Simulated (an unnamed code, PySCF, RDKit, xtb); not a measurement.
# Which structure has the formula CH4AlLiSn?

Given the formula CH4AlLiSn and nothing else, which arrangement of the atoms is the most stable in the gas at 298.15 K, and what are its properties?

Plan: many cheap relaxations first (GFN2-xTB), then density-functional screening, relaxation at B3LYP-D3(BJ)/def2-SVP, vibrations and a final energy. The numbers are computed, not measured.

6 further runs of the same task are left out: 6 set aside as unsound or not needed.

## (1) Drawing up candidates

All bonding patterns within simple valence rules are listed by program: one Lewis structure each, at most two rings and one unusual centre or charged pair. O–O, O–halogen and N–halogen bonds and N–N–N chains are not drawn. That gives 92 candidates.

c012 [Li][AlH][SnH2][CH]; c014 [Li][C@H]([Al])[SnH3] (triplet); c033 [Li][C]([AlH2])=[SnH2]; c038 [Li]/[CH]=[SnH]\[AlH2]; c046 [Li][AlH][C][SnH3]; c049 [Li][Sn@H]([CH3])[Al]; c063 [Li][SnH2][Al+][CH2-]; c064 [Li][CH2][Sn][AlH2]; c081 [AlH2][Sn+]1[Li-][CH2]1; c089 [Li][Al]([CH3])[SnH]; c093 [Li]/[CH]=[SnH]/[AlH2]; c103 [Li][AlH][CH2][SnH] (triplet); c106 [Li][C][AlH][SnH3]; c109 [Li][SnH2][AlH][CH]; c112 [AlH2][C+]1[Li-][SnH2]1; c113 [LiH-]/[Sn+]=[CH]\[AlH2]; c117 [LiH-]/[Sn+]=[CH]/[AlH2]; c126 [Li][AlH][Sn][CH3] (triplet); c136 [Li][Sn@H-](=[CH+])[AlH2]; c153 [Li][SnH2][AlH][CH] (triplet); c154 [Li-]1[CH+][AlH][SnH2]1; c155 [Li][Al]([CH])[SnH3] (triplet); c156 [Li][Sn][CH2][AlH2]; c160 [LiH-][Al+][CH]=[SnH2]; c163 [Li-]1[AlH][CH2][SnH+]1; c174 [Li][C@H]([AlH2])[SnH] (triplet); c182 [LiH-][Al+][SnH]=[CH2]; c190 [Li][Sn][AlH][CH3]; c206 [Li][C][SnH2][AlH2] (triplet); c221 [AlH2][Li-][C+]=[SnH2]; c240 [Li][SnH2][CH2][Al]; c256 [Li][SnH2][C][AlH2]; c292 [SnH3][Al]1[Li-][CH+]1; c331 [Li][CH2][AlH][SnH]; c339 [Li-]1[CH2][AlH][SnH+]1; c343 [Li][CH2][SnH2][Al]; c345 [Li][AlH2-][Sn+]=[CH2]; c350 [CH2]=[SnH][Li-][AlH+]; c356 [Li][C-]([AlH+])[SnH3]; c360 [Li][C@H]([Al])[SnH3]; and 52 more.

Candidates are built by distance geometry, with a force field where one applies, in up to four conformers (letters a to d). 10 starts with atoms placed at random are added, to find patterns that the rules miss.

## (2) First filter: tight binding

All 148 starts are relaxed the same way. One of them, c292a (enumerated, embedded by distance geometry and UFF), in full:

start.xyz reads:

```xyz
8
c292a
C      0.150911    -0.228802    -2.483674
Al    -1.106979     0.242827    -1.001912
Li    -1.767114     0.107059    -3.069863
Sn    -1.593193     0.603972     1.593422
H     -3.293848     1.012833     1.832839
H     -1.195819    -0.846091     2.506528
H     -0.570169     1.960851     2.121813
H      1.194473    -0.507725    -2.797176
```

Run with:

```
$ xtb start.xyz --gfn 2 --opt
```

The log of the run, shortened:

```text
* xtb version 6.7.1
[...]
          :  # basis functions                  32          :
[...]
          :  # electrons                        16          :
[...]
          :  Hamiltonian                  GFN2-xTB          :
[...]
          :  net charge                          0          :
          :  unpaired electrons                  0          :
[...]
   *** convergence criteria satisfied after 33 iterations ***
[...]
   *** GEOMETRY OPTIMIZATION CONVERGED AFTER 107 ITERATIONS ***
[...]
   *** convergence criteria satisfied after 3 iterations ***
[...]
         ::                     SUMMARY                     ::
         :::::::::::::::::::::::::::::::::::::::::::::::::::::
         :: total energy              -7.599561515600 Eh    ::
         :: gradient norm              0.000763669207 Eh/a0 ::
         :: HOMO-LUMO gap              2.115861825367 eV    ::
         ::.................................................::
         :: SCC energy                -7.660349730804 Eh    ::
         :: -> isotropic ES            0.040843261345 Eh    ::
         :: -> anisotropic ES          0.006613771970 Eh    ::
         :: -> anisotropic XC         -0.033927426261 Eh    ::
         :: -> dispersion             -0.005341617079 Eh    ::
         :: repulsion energy           0.060788215204 Eh    ::
         :: add. restraining           0.000000000000 Eh    ::
         :: total charge               0.000000000000 e     ::
         :::::::::::::::::::::::::::::::::::::::::::::::::::::
[...]
         8        2.0000           -0.3529050              -9.6030 (HOMO)
         9                         -0.2751485              -7.4872 (LUMO)
[...]
          | TOTAL ENERGY               -7.599561515600 Eh   |
          | GRADIENT NORM               0.000763669207 Eh/α |
          | HOMO-LUMO GAP               2.115861825367 eV   |
           -------------------------------------------------
[...]
```

## (3) What the search left

148 of the 148 relaxations converged; 74 ended on a minimum already found. 74 distinct structures remain, the lowest 22 here:

| label | start | SMILES after | spin | energy (kcal/mol) | note |
| --- | --- | --- | --- | --- | --- |
| c258 | random and drawn | [Sn][CH]1[LiH][AlH2]1 ‡ | singlet | 0.0 |  |
| c292a | drawn | [AlH2]1[LiH]2[Sn][CH]12 ‡ | singlet | 0.0 | bonds changed |
| c971 | random | [Sn][CH]1[LiH][AlH2]1 ‡ | singlet | 0.0 |  |
| c613a | drawn | [Sn][CH]1[LiH][AlH2]1 ‡ | singlet | 0.2 | bonds changed |
| c292b | drawn | [AlH2]1[LiH]2[Sn][CH]12 ‡ | singlet | 0.2 | bonds changed |
| c113a | drawn | [AlH2]1[LiH]2[Sn][CH]12 ‡ | singlet | 0.3 | bonds changed |
| c607 | random and drawn | [Sn][CH]1[Li][H][AlH2]1 ‡ | singlet | 4.2 |  |
| c510a | drawn | [LiH][AlH2]1[CH][Sn]1 ‡ | singlet | 6.2 | bonds changed |
| c631 | random | [Sn][CH][AlH]1[H][Li][H]1 ‡ | singlet | 7.0 | H-bridged |
| c439a | drawn | [CH3][Al]1[Li][SnH]1 ‡ | singlet | 9.1 |  |
| c793a | drawn | [SnH][CH]1[Li][AlH2]1 ‡ | singlet | 16.2 | bonds changed |
| c798a | drawn and random | [H]1[Li]2[H][Sn]1[CH2][Al]2 ‡ | singlet | 16.6 | H-bridged |
| c523a | drawn | [H]1[LiH]2[Sn][AlH][CH]12 ‡ | singlet | 16.6 | bonds changed |
| c063a | drawn | [SnH2][Al]1[Li][CH2]1 ‡ | singlet | 16.7 | bonds changed |
| c156a | drawn | [Li]1[AlH2]2[CH2][Sn]12 ‡ | singlet | 17.0 | bonds changed |
| c190b | drawn | [CH3]1[Li]2[Sn][AlH]12 ‡ | singlet | 17.5 | bonds changed |
| c190a | drawn | [CH3][AlH]1[Li][Sn]1 ‡ | singlet | 18.7 | bonds changed |
| c979a | drawn | [Li]1[AlH2]2[CH2][Sn]12 ‡ | singlet | 18.9 |  |
| c389b | drawn | [CH3][Sn]1[Li][AlH]1 ‡ | singlet | 19.6 | bonds changed |
| c564a | drawn | [H]1[AlH][Sn][CH]2[H][Li]12 ‡ | singlet | 20.0 | bonds changed |
| c064a | drawn | [H]1[AlH][Sn][CH]2[H][Li]12 ‡ | singlet | 20.1 | bonds changed |
| c824a | drawn and random | [H]1[Li][AlH]2[CH2][Sn]12 ‡ | singlet | 20.1 | bonds changed |

‡ marks the bonded skeleton alone, with all bonds drawn single: no Lewis structure was assigned that passes a check against the bond lengths.

GFN2-xTB has no spin polarisation, so it can't rank spin states and is rough for open shells.

## (4) Second filter: single points

A choice of the minima (the low ones first, few conformers of a pattern, up to a cap) and the lowest that fell apart get a single point at r2SCAN-D4/def2-SVP on the tight-binding geometry, and one at HF/STO-3G for comparison. The lowest singlets are also tried as triplets at the same geometry (label ending in t). Within 40 kcal/mol but not screened, among others: c613a, c113a, c389b, c564a, c064a, c824a, c163a, c310, c431c, c799 and 18 more. The first, c258:

input.yaml reads:

```yaml
crystal:
  periodic: [false, false, false]
  atoms:
    - {symbol: C, position_ang: [-1.363823, 0.758133, -0.711429]}
    - {symbol: Al, position_ang: [-0.959769, -0.503429, 0.728760]}
    - {symbol: Li, position_ang: [0.747576, 0.742897, -1.083323]}
    - {symbol: Sn, position_ang: [-2.028714, 2.675827, -0.909885]}
    - {symbol: H, position_ang: [-1.561446, 0.085160, -1.567371]}
    - {symbol: H, position_ang: [-1.222029, -2.032556, 0.592366]}
    - {symbol: H, position_ang: [2.077095, 0.764796, -1.609160]}
    - {symbol: H, position_ang: [-0.330130, -0.155928, 2.106473]}
basis:
  gaussian: {orbitals: def2-SVP}
magnetization: {spin_polarized: false, initial_magnetization: 0}
hamiltonian: {xc: r2scan, dispersion: d4}
scf: {lower_state_search: off}
```

Run with:

```
$ dft run input.yaml --threads 2 --pin off --max-ram 4350MiB --events-out events.jsonl --progress --plain --runs-dir runs
```

The log of the run, shortened:

```text
Warning: RAYON_NUM_THREADS=2 ignored (pool sized by the plan → 2); use --threads N
Functional definition: r2SCAN
  name "r2SCAN"
[...]
1010 factors; their error is unknown
[...]
mean field -13729.77495464 eV, -504.5599232075 hartree, gradient 1.7e-6 eV, S^2 0.000000; 0 other end points of the search recorded, 0 dependent functions left out
reference -13729.77497867 eV, -504.5599240906 hartree; 24, 24 occupied and 63, 63 virtual orbitals, 1010 factors
Total energy: -13729.81998189 eV, -504.5615779282 hartree
Checks for a lower state left out: stability, starts, cluster_reference, orbital_swaps, neighbouring_geometries, increment
```

Run time: 2.1 s. Hardware: 2 threads of Arm Neoverse V2, shared host.

Relative energies in kcal/mol, each column from its lowest structure that stays in one piece:

| label | SMILES | spin | GFN2-xTB | HF/STO-3G | r2SCAN-D4/def2-SVP |
| --- | --- | --- | --- | --- | --- |
| c439a | [CH3][Al]1[Li][SnH]1 ‡ | singlet | 9.1 | 0.0 | 0.0 |
| c190bt | [CH3]1[Li]2[Sn][AlH]12 ‡ | triplet | – | – | 0.0 |
| c798a | [H]1[Li]2[H][Sn]1[CH2][Al]2 ‡ | singlet | 16.6 | 16.3 | 15.1 |
| c190b | [CH3]1[Li]2[Sn][AlH]12 ‡ | singlet | 17.5 | 8.0 | 15.6 |
| c190a | [CH3][AlH]1[Li][Sn]1 ‡ | singlet | 18.7 | 4.5 | 18.0 |
| c607 | [Sn][CH]1[Li][H][AlH2]1 ‡ | singlet | 4.2 | 40.1 | 21.8 |
| c156a | [Li]1[AlH2]2[CH2][Sn]12 ‡ | singlet | 17.0 | 31.4 | 26.0 |
| c063a | [SnH2][Al]1[Li][CH2]1 ‡ | singlet | 16.7 | 67.7 | 26.1 |
| c439at | [CH3][Al]1[Li][SnH]1 ‡ | triplet | – | – | 27.9 |
| c793a | [SnH][CH]1[Li][AlH2]1 ‡ | singlet | 16.2 | 56.4 | 31.0 |
| c631 | [Sn][CH][AlH]1[H][Li][H]1 ‡ | singlet | 7.0 | 71.8 | 31.2 |
| c979a | [Li]1[AlH2]2[CH2][Sn]12 ‡ | singlet | 18.9 | 42.3 | 34.0 |
| c510a | [LiH][AlH2]1[CH][Sn]1 ‡ | singlet | 6.2 | 91.1 | 46.4 |
| c292b | [AlH2]1[LiH]2[Sn][CH]12 ‡ | singlet | 0.2 | 40.4 | 64.7 |
| c292a | [AlH2]1[LiH]2[Sn][CH]12 ‡ | singlet | 0.0 | 39.9 | 65.0 |
| c798at | [H]1[Li]2[H][Sn]1[CH2][Al]2 ‡ | triplet | – | – | 65.2 |
| c258 | [Sn][CH]1[LiH][AlH2]1 ‡ | singlet | 0.0 | 43.8 | 65.6 |
| c971 | [Sn][CH]1[LiH][AlH2]1 ‡ | singlet | 0.0 | 44.2 | 65.6 |
| c523a | [H]1[LiH]2[Sn][AlH][CH]12 ‡ | singlet | 16.6 | 61.6 | 66.1 |

‡ marks the bonded skeleton alone, with all bonds drawn single: no Lewis structure was assigned that passes a check against the bond lengths.

Measured from c439a, GFN2-xTB misplaces c258 by 75 kcal/mol against r2SCAN-D4/def2-SVP, so minima dropped on its energies alone could hide the lowest isomer.

## (5) A second chance for lost patterns

Some ordinary bonding patterns rearranged or fell apart under GFN2-xTB. Their starts are relaxed at r2SCAN-D4/def2-SVP instead (label ending in r). The first, c033ar:

input.yaml reads:

```yaml
crystal:
  periodic: [false, false, false]
  atoms:
    - {symbol: C, position_ang: [-0.989309, -0.289810, 0.128675]}
    - {symbol: Al, position_ang: [-0.374329, -1.839665, 1.152882]}
    - {symbol: Li, position_ang: [-2.865876, -0.260162, -0.601228]}
    - {symbol: Sn, position_ang: [0.201728, 1.172087, -0.217253]}
    - {symbol: H, position_ang: [-1.390442, -3.097403, 1.454877]}
    - {symbol: H, position_ang: [1.122765, -1.851875, 1.721732]}
    - {symbol: H, position_ang: [1.835524, 1.090618, 0.369431]}
    - {symbol: H, position_ang: [-0.344156, 2.516970, -1.120295]}
basis:
  gaussian: {orbitals: def2-SVP}
hamiltonian: {xc: r2scan, dispersion: d4}
scf: {lower_state_search: off}
relax: {f_tol: 0.01}
```

Run with:

```
$ dft run input.yaml --threads 2 --pin off --max-ram 4350MiB --events-out events.jsonl --progress --plain --runs-dir runs
```

The log of the run, shortened:

```text
Warning: RAYON_NUM_THREADS=2 ignored (pool sized by the plan → 2); use --threads N
[...]
Functional definition: r2SCAN
  name "r2SCAN"
[...]
1010 factors; their error is unknown
[...]
mean field -13729.75523290 eV, -504.5591984469 hartree, gradient 3.0e-6 eV, S^2 0.000000; 0 other end points of the search recorded, 0 dependent functions left out
[...]
reference -13729.75524889 eV, -504.5591990343 hartree; 24, 24 occupied and 63, 63 virtual orbitals, 1010 factors
[...]
Atom 4 at    -1.344145    -3.049069     1.443586 Å, force    -0.002364    -0.001259     0.001827 eV/Å
Atom 5 at     1.099425    -1.873338     1.711630 Å, force     0.001829     0.000998     0.001682 eV/Å
Atom 6 at     1.842837     1.230663     0.331938 Å, force     0.000342    -0.000573     0.000421 eV/Å
Atom 7 at    -0.127842     2.557704    -1.086023 Å, force     0.000348    -0.000491     0.000241 eV/Å
Dipole moment:    -1.254469     0.299123    -0.611952 e Å
Checks for a lower state left out: stability, starts, cluster_reference, orbital_swaps, neighbouring_geometries, increment
```

It took 14 s on 2 threads of Arm Neoverse V2, shared host.

Energies at r2SCAN-D4/def2-SVP after that relaxation, from the lowest structure of the screen (which was not relaxed at this level):

| label | SMILES | spin | energy (kcal/mol) |
| --- | --- | --- | --- |
| c033ar | [Li][C]([AlH2])=[SnH2] | singlet | 59.4 |
| c038ar | [H]1[Li][CH][SnH][AlH]1 ‡ | singlet | 52.6 |
| c093ar | [AlH2][Sn]1[H][Li][CH]1 ‡ | singlet | 57.1 |
| c510ar | [H]1[Li][CH]2[AlH][SnH]12 ‡ | singlet | 35.0 |
| c605ar | [Li][AlH][SnH]=[CH2] | singlet | 54.8 |

‡ marks the bonded skeleton alone, with all bonds drawn single: no Lewis structure was assigned that passes a check against the bond lengths.

## (6) Third filter: density-functional geometries

5 candidates are relaxed at B3LYP-D3(BJ)/def2-SVP (chosen among the lowest in one piece, with other spins of them). The first, c439a:

input.yaml reads:

```yaml
crystal:
  periodic: [false, false, false]
  atoms:
    - {symbol: C, position_ang: [-0.879142, -1.067001, 1.747676]}
    - {symbol: Al, position_ang: [0.082559, -0.574929, 0.047621]}
    - {symbol: Li, position_ang: [-0.988214, 0.862062, -2.114640]}
    - {symbol: Sn, position_ang: [1.521023, 0.049276, -1.927517]}
    - {symbol: H, position_ang: [-1.852246, -1.553630, 1.563266]}
    - {symbol: H, position_ang: [-0.311977, -1.767044, 2.384449]}
    - {symbol: H, position_ang: [-1.098612, -0.196268, 2.388539]}
    - {symbol: H, position_ang: [0.827860, 1.698864, -1.130263]}
basis:
  gaussian:
    orbitals: def2-SVP
magnetization:
  spin_polarized: false
hamiltonian:
  xc: {name: B3LYP}
  dispersion: d3bj
scf:
  lower_state_search: off
relax:
  f_tol: 0.003
```

Run with:

```
$ dft run input.yaml --threads 2 --pin off --max-ram 4350MiB --events-out events.jsonl --progress --plain --runs-dir runs
```

The log of the run, shortened:

```text
Warning: RAYON_NUM_THREADS=2 ignored (pool sized by the plan → 2); use --threads N
[...]
Functional definition: B3LYP
  name "B3LYP"
[...]
1067 factors; integrals over basis functions are off by at most 3.0e-4 eV
[...]
mean field -13734.82318175 eV, -504.7454421319 hartree, gradient 5.4e-6 eV, S^2 0.000000; 0 other end points of the search recorded, 0 dependent functions left out
[...]
Atom 4 at    -1.590608    -1.799686     1.631995 Å, force     0.000488     0.000592    -0.000382 eV/Å
Atom 5 at    -0.079270    -1.222028     2.377928 Å, force    -0.001064     0.000171    -0.000318 eV/Å
Atom 6 at    -1.398018    -0.073349     2.036191 Å, force     0.000203    -0.000593    -0.000249 eV/Å
Atom 7 at     1.008652     0.835648    -0.221395 Å, force    -0.000118     0.000450     0.000589 eV/Å
Dipole moment:    -0.886646     0.426861    -0.328764 e Å
Checks for a lower state left out: stability, starts, cluster_reference, orbital_swaps, neighbouring_geometries, increment
```

Run time: 46 s. Hardware: 2 threads of Arm Neoverse V2, shared host.

Energy change by step (eV): 0.0000, -0.0672, -0.0975, -0.1116, -0.1274, -0.1473, -0.1795, -0.2111, -0.2254, -0.2494, -0.2706, -0.2598, -0.2777, -0.2564, -0.2794, -0.2803, -0.2806, -0.2814, -0.2817, -0.2823, -0.2824, -0.2826, -0.2827, -0.2827, -0.2827, -0.2827.

After the run. Bond lengths: C1–Al2 1.978 Å, Al2–Sn4 2.509 Å, Li3–Sn4 2.735 Å, C1–H5 1.103 Å, C1–H6 1.104 Å, C1–H7 1.103 Å, Sn4–H8 1.995 Å. Angles: C1–Al2–Sn4 164.3°, Al2–Sn4–Li3 71.2°, Al2–C1–H5 111.5°, Al2–C1–H6 110.4°, Al2–C1–H7 111.5°, Al2–Sn4–H8 46.4°, Li3–Sn4–H8 77.2°, H5–C1–H6 107.7°, H5–C1–H7 107.9°, H6–C1–H7 107.7°. H8 bridges Al2 and Sn4 (1.836 and 1.995 Å).

## (7) After refinement

| label | spin | r2SCAN-D4/def2-SVP (kcal/mol) | B3LYP-D3(BJ)/def2-SVP, relaxed (kcal/mol) | time | note |
| --- | --- | --- | --- | --- | --- |
| c190a | singlet | 18.0 | 0.0 | 60 s | same minimum as c439a |
| c439a | singlet | 0.0 | 0.0 | 46 s | H-bridged |
| c190bt | triplet | 0.0 | 2.8 | 86 s | rearranged to [H]1[CH2]2[AlH]3[Sn][Li]123 ‡ |
| c190b | singlet | 15.6 | 9.3 | 20 s |  |
| c798a | singlet | 15.1 | 9.7 | 15 s | H-bridged |

‡ marks the bonded skeleton alone, with all bonds drawn single: no Lewis structure was assigned that passes a check against the bond lengths.

c190a: Bond lengths: C1–Al2 1.978 Å, Al2–Sn4 2.509 Å, Li3–Sn4 2.735 Å, Sn4–H5 1.995 Å, C1–H6 1.103 Å, C1–H7 1.104 Å, C1–H8 1.103 Å. Angles: C1–Al2–Sn4 164.3°, Al2–Sn4–Li3 71.2°, Al2–C1–H6 111.5°, Al2–C1–H7 110.4°, Al2–C1–H8 111.5°, Al2–Sn4–H5 46.4°, Li3–Sn4–H5 77.1°, H6–C1–H7 107.7°, H6–C1–H8 107.9°, H7–C1–H8 107.7°. H5 bridges Al2 and Sn4 (1.836 and 1.995 Å).

c439a: Bond lengths: C1–Al2 1.978 Å, Al2–Sn4 2.509 Å, Li3–Sn4 2.735 Å, C1–H5 1.103 Å, C1–H6 1.104 Å, C1–H7 1.103 Å, Sn4–H8 1.995 Å. Angles: C1–Al2–Sn4 164.3°, Al2–Sn4–Li3 71.2°, Al2–C1–H5 111.5°, Al2–C1–H6 110.4°, Al2–C1–H7 111.5°, Al2–Sn4–H8 46.4°, Li3–Sn4–H8 77.2°, H5–C1–H6 107.7°, H5–C1–H7 107.9°, H6–C1–H7 107.7°. H8 bridges Al2 and Sn4 (1.836 and 1.995 Å).

c190bt: Bond lengths: C1–Al2 2.073 Å, Al2–Li3 2.519 Å, Al2–Sn4 2.728 Å, Li3–Sn4 2.757 Å, Al2–H5 1.596 Å, C1–H6 1.105 Å, C1–H7 1.115 Å, C1–H8 1.105 Å. Some angles: C1–Al2–Li3 56.3°, C1–Al2–Sn4 119.5°, Li3–Al2–Sn4 63.2°, Al2–Li3–Sn4 62.1°, Al2–Sn4–Li3 54.7°, C1–Al2–H5 104.5°, Li3–Al2–H5 160.8°, Sn4–Al2–H5 135.9°, Al2–C1–H6 104.9°, Al2–C1–H7 131.3°.

c190b: Bond lengths: C1–Al2 2.072 Å, Al2–Li3 2.637 Å, Al2–Sn4 2.647 Å, Al2–H5 1.599 Å, C1–H6 1.113 Å, C1–H7 1.113 Å, C1–H8 1.103 Å. Some angles: C1–Al2–Li3 54.0°, C1–Al2–Sn4 106.8°, Li3–Al2–Sn4 66.5°, C1–Al2–H5 109.6°, Li3–Al2–H5 129.0°, Sn4–Al2–H5 141.5°, Al2–C1–H6 114.3°, Al2–C1–H7 117.6°, Al2–C1–H8 107.8°, H6–C1–H7 107.7°.

## (8) Are they minima? Harmonic frequencies

The lowest few in one piece go on as finalists (c798a drops out). Harmonic vibrations at B3LYP-D3(BJ)/def2-SVP test each finalist and give the zero-point energy and the thermal terms. The first, c439a:

input.yaml reads:

```yaml
crystal:
  periodic: [false, false, false]
  atoms:
    - symbol: C
      position_ang: [-0.871151, -0.964138, 1.653771]
    - symbol: Al
      position_ang: [-0.090806, -0.632438, -0.133445]
    - symbol: Li
      position_ang: [-1.069327, 1.226712, -2.357771]
    - symbol: Sn
      position_ang: [1.391779, 0.080609, -2.028143]
    - symbol: H
      position_ang: [-1.590608, -1.799686, 1.631995]
    - symbol: H
      position_ang: [-0.079270, -1.222028, 2.377928]
    - symbol: H
      position_ang: [-1.398018, -0.073349, 2.036191]
    - symbol: H
      position_ang: [1.008652, 0.835648, -0.221395]
basis:
  gaussian: {orbitals: def2-SVP}
hamiltonian: {xc: {name: B3LYP}, dispersion: d3bj}
scf: {lower_state_search: off}
phonons: {}
```

Run with:

```
$ dft run input.yaml --threads 2 --pin off --max-ram 4350MiB --events-out events.jsonl --progress --plain --runs-dir runs
```

The log of the run, shortened:

```text
Warning: RAYON_NUM_THREADS=2 ignored (pool sized by the plan → 2); use --threads N
Functional definition: B3LYP
  name "B3LYP"
[...]
1071 factors; integrals over basis functions are off by at most 2.9e-4 eV
[...]
mean field -13735.10364010 eV, -504.7557487860 hartree, gradient 3.1e-6 eV, S^2 0.000000; 0 other end points of the search recorded, 0 dependent functions left out
[...]
Atom 6 at    -1.398018    -0.073349     2.036191 Å, force     0.000217    -0.000604    -0.000233 eV/Å
Atom 7 at     1.008652     0.835648    -0.221395 Å, force    -0.000122     0.000458     0.000594 eV/Å
Dipole moment:    -0.886643     0.426858    -0.328763 e Å
Vibrations: 62.21 100.32 127.77 163.08 276.60 325.15 344.64 614.95 627.66 636.43 842.34 1195.19 1254.47 1422.73 1425.00 3014.43 3105.37 3110.08 cm⁻¹, zero-point energy 1.156055 eV
Checks for a lower state left out: stability, starts, cluster_reference, orbital_swaps, neighbouring_geometries, increment
```

It took 68 s on 2 threads of Arm Neoverse V2, shared host.

## (9) Zero-point energy and free-energy terms

At 298.15 K and 1 atm, ideal gas, rigid rotor and harmonic oscillator:

| label | SMILES | spin | point group | lowest mode (cm⁻¹) | zero-point (kcal/mol) | G − E (kcal/mol) |
| --- | --- | --- | --- | --- | --- | --- |
| c439a | [CH3][Al]12[H][Sn]1[Li]2 ‡ | singlet | C1 | 62 | 26.7 | 5.4 |
| c190bt | [H]1[CH2]2[AlH]3[Sn][Li]123 ‡ | triplet | Cs | 80 | 27.3 | 6.4 |
| c190b | [CH3]1[Li]2[Sn][AlH]12 ‡ | singlet | C1 | 81 | 26.9 | 6.2 |

Chiral structures get −RT ln 2 for their mirror image.

‡ marks the bonded skeleton alone, with all bonds drawn single: no Lewis structure was assigned that passes a check against the bond lengths.

[end of part 1 of 2]
